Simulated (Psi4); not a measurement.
# C2H5FSi (SMILES F/C=C/[SiH3]): BLYP/cc-pVDZ

What is the vertical singlet–triplet gap of C2H5FSi at BLYP/cc-pVDZ? Input form: a Python script.

Program for the calculation: Psi4 1.11.

1 further run of the same task is left out (set aside as unsound or not needed).

## (1) The molecule

The species is C2H5FSi (9 atoms), meant as a singlet with charge 0. SMILES: `F/C=C/[SiH3]`. The coordinates come from a PBE0-D4/def2-TZVP relaxation.

Bond lengths: F1–C2 1.336 Å, C2–C3 1.322 Å, C3–Si4 1.852 Å, C2–H5 1.086 Å, C3–H6 1.087 Å, Si4–H7 1.487 Å, Si4–H8 1.487 Å, Si4–H9 1.487 Å. Some angles: F1–C2–C3 122.8°, C2–C3–Si4 121.1°, F1–C2–H5 111.4°, C3–C2–H5 125.9°, C2–C3–H6 117.6°, Si4–C3–H6 121.3°, C3–Si4–H7 110.8°, C3–Si4–H8 110.8°, C3–Si4–H9 108.6°, H7–Si4–H8 107.9°.

## (2) The energy at BLYP/cc-pVDZ

c2h5fsi.xyz

```xyz
9
C2H5FSi
F     -1.259900     2.360900     0.506400
C     -0.578300     1.355000    -0.048000
C     -0.336700     0.219900     0.584900
Si     0.614100    -1.145000    -0.228900
H     -0.264200     1.599600    -1.058100
H     -0.716100     0.118100     1.598600
H      1.843700    -1.465600     0.542800
H     -0.206700    -2.381600    -0.316300
H      0.992500    -0.707600    -1.598500
```

job.py

```python
import psi4

psi4.set_memory(1600000000)
psi4.set_num_threads(1)
psi4.set_output_file('output.dat', False)

with open('c2h5fsi.xyz') as f:
    atoms = ''.join(f.readlines()[2:])
molecule = psi4.geometry('0 1\n' + atoms + 'symmetry c1')

options = {'puream': True, 'e_convergence': 1e-09, 'd_convergence': 1e-08, 'scf_type': 'pk', 'dft_radial_points': 99, 'dft_spherical_points': 590}
psi4.set_options(options)

E, wfn = psi4.energy("blyp/cc-pVDZ", return_wfn=True)
psi4.oeprop(wfn, "MAYER_INDICES", "DIPOLE", "WIBERG_LOWDIN_INDICES", title="BLYP")
print(f'blyp/cc-pVDZ energy: {E:.10f} Eh')
for k, v in sorted(psi4.core.scalar_variables().items()):
    print(f'{k:45s} {v:18.10f}')
```

On the command line:

```console
python job.py
```

output.dat:

```text
[...]
  Running in c1 symmetry.
[...]
  Nuclear repulsion =  148.950259372894351
[...]
  Multiplicity = 1
[...]
  Nalpha       = 20
  Nbeta        = 20
[...]
    Number of basis functions: 85
[...]
   @RKS iter   1:  -468.11185733510717   -8.28256e-02   9.08012e-03 ADIIS/DIIS
[...]
   @RKS iter  12:  -468.45984823760898   -6.02540e-12   8.50215e-09 DIIS
[...]
    Orbital Energies [Eh]
    ---------------------
    Doubly Occupied:
       1A    -65.495265     2A    -24.316448     3A    -10.010460
       4A     -9.917206     5A     -5.063927     6A     -3.483051
       7A     -3.482676     8A     -3.482518     9A     -1.119475
      10A     -0.695722    11A     -0.544860    12A     -0.487585
      13A     -0.458823    14A     -0.406691    15A     -0.396737
      16A     -0.317177    17A     -0.308466    18A     -0.302797
      19A     -0.299705    20A     -0.228292
[...]
  @RKS Final Energy:  -468.45984823760898
   => Energetics <=
    Nuclear Repulsion Energy =            148.9502593728943509
    One-Electron Energy =                -941.6637319704739184
    Two-Electron Energy =                 368.2742402695083683
    DFT Exchange-Correlation Energy =     -44.0206159095378027
    Empirical Dispersion Energy =           0.0000000000000000
    VV10 Nonlocal Energy =                  0.0000000000000000
    Total Energy =                       -468.4598482376089805
[...]
 Multipole Moments:
 ------------------------------------------------------------------------------------
     Multipole            Electronic (a.u.)      Nuclear  (a.u.)        Total (a.u.)
 ------------------------------------------------------------------------------------
 L = 1.  Multiply by 2.5417464519 to convert [e a0] to [Debye]
 Dipole X            :         -3.4743348            3.5442768            0.0699421
 Dipole Y            :          6.2890215           -6.3415239           -0.0525024
 Dipole Z            :          1.5885959           -1.6992406           -0.1106447
 Magnitude           :                                                    0.1410342
[...]
```

Standard output:

```text
blyp/cc-pVDZ energy: -468.4598482376 Eh
CURRENT ENERGY                                   -468.4598482376
CURRENT REFERENCE ENERGY                         -468.4598482376
DD SOLVATION ENERGY                                 0.0000000000
DFT FUNCTIONAL TOTAL ENERGY                      -468.4598482376
DFT TOTAL ENERGY                                 -468.4598482376
DFT VV10 ENERGY                                     0.0000000000
DFT XC ENERGY                                     -44.0206159095
GRID ELECTRONS ALPHA                               19.9999997002
GRID ELECTRONS BETA                                19.9999997002
GRID ELECTRONS TOTAL                               39.9999994004
NUCLEAR REPULSION ENERGY                          148.9502593729
ONE-ELECTRON ENERGY                              -941.6637319705
PCM POLARIZATION ENERGY                             0.0000000000
PE ENERGY                                           0.0000000000
SCF ITERATION ENERGY                             -468.4598482376
SCF ITERATIONS                                     12.0000000000
SCF TOTAL ENERGY                                 -468.4598482376
TWO-ELECTRON ENERGY                               368.2742402695
XC GRID RADIAL POINTS                              99.0000000000
XC GRID SPHERICAL POINTS                          590.0000000000
XC GRID TOTAL POINTS                           499026.0000000000
```

It took 20 s on 1 thread of Intel Xeon Platinum 8559C (Emerald Rapids), shared host; peak memory 0.97 GiB.

## (3) The triplet at the same level

c2h5fsi.xyz is that of step 2.

c2h5fsi.py

```python
import psi4

psi4.set_memory('1600 MB')
psi4.set_num_threads(1)
psi4.core.set_output_file('c2h5fsi.out', False)

with open('c2h5fsi.xyz') as f:
    atoms = ''.join(f.readlines()[2:])
mol = psi4.geometry('0 3\n' + atoms + 'symmetry c1\nno_reorient\nno_com')

psi4.set_options({
    'basis': 'cc-pVDZ',
    'reference': 'uks',
    'puream': True,
    'e_convergence': 1e-09,
    'd_convergence': 1e-08,
    'scf_type': 'pk',
    'dft_radial_points': 99,
    'dft_spherical_points': 590,
    'maxiter': 100,
})

result = psi4.energy("blyp")
print('E =', round(result, 9))
```

On the command line:

```console
python c2h5fsi.py
```

c2h5fsi.out:

```text
[...]
  Running in c1 symmetry.
[...]
  Nuclear repulsion =  148.950259372894351
[...]
  Multiplicity = 3
[...]
  Nalpha       = 21
  Nbeta        = 19
[...]
    Number of basis functions: 85
[...]
   @UKS iter   1:  -467.85887921405208    1.70153e-01   1.00620e-02 ADIIS/DIIS
[...]
   @UKS iter  14:  -468.29298020076351   -9.09495e-12   9.95192e-09 DIIS
[...]
   @S^2 Observed:                2.004854795E+00
[...]
    Orbital Energies [Eh]
    ---------------------
    Alpha Occupied:
       1A    -65.497156     2A    -24.324063     3A     -9.979053
       4A     -9.934034     5A     -5.065646     6A     -3.484671
       7A     -3.484462     8A     -3.484246     9A     -1.123679
      10A     -0.719842    11A     -0.547056    12A     -0.490587
      13A     -0.462457    14A     -0.413921    15A     -0.412241
      16A     -0.319595    17A     -0.319466    18A     -0.310603
      19A     -0.304462    20A     -0.262407    21A     -0.061129
    Alpha Virtual:
      22A      0.018612    23A      0.032728    24A      0.048791
      25A      0.057211    26A      0.062638    27A      0.098402
[...]
  @UKS Final Energy:  -468.29298020076351
   => Energetics <=
    Nuclear Repulsion Energy =            148.9502593728943509
    One-Electron Energy =                -941.4426539941957799
    Two-Electron Energy =                 368.2626357015598160
    DFT Exchange-Correlation Energy =     -44.0632212810219315
    Empirical Dispersion Energy =           0.0000000000000000
    VV10 Nonlocal Energy =                  0.0000000000000000
    Total Energy =                       -468.2929802007635089
[...]
 Multipole Moments:
 ------------------------------------------------------------------------------------
     Multipole            Electronic (a.u.)      Nuclear  (a.u.)        Total (a.u.)
 ------------------------------------------------------------------------------------
 L = 1.  Multiply by 2.5417464519 to convert [e a0] to [Debye]
 Dipole X            :         12.5248888          -12.4391222            0.0857665
 Dipole Y            :        -22.5586768           22.3562160           -0.2024608
 Dipole Z            :         -7.0617453            7.0730559            0.0113106
 Magnitude           :                                                    0.2201686
[...]
```

The script printed:

```text
E = -468.292980201
```

Wall time 36 s (1 thread of Intel Xeon Platinum 8559C (Emerald Rapids), shared host); peak memory 0.97 GiB.

## (4) What came out

Level: BLYP/cc-pVDZ.

| quantity | value |
| --- | --- |
| singlet: total energy | -468.45985 Eh |
| singlet: dipole moment | 0.36 D |
| singlet: HOMO energy | -6.21 eV |
| singlet: LUMO energy | -0.81 eV |
| singlet: HOMO–LUMO gap | 5.40 eV |
| triplet: total energy | -468.29298 Eh |
| triplet: dipole moment | 0.56 D |
| triplet: HOMO energy (highest over α and β) | -1.66 eV |
| triplet: ⟨S²⟩ | 2.005 |
| vertical energy of the triplet above the singlet | 4.541 eV |

What this shows: At this shape the triplet lies 4.54 eV (105 kcal/mol) above the singlet.
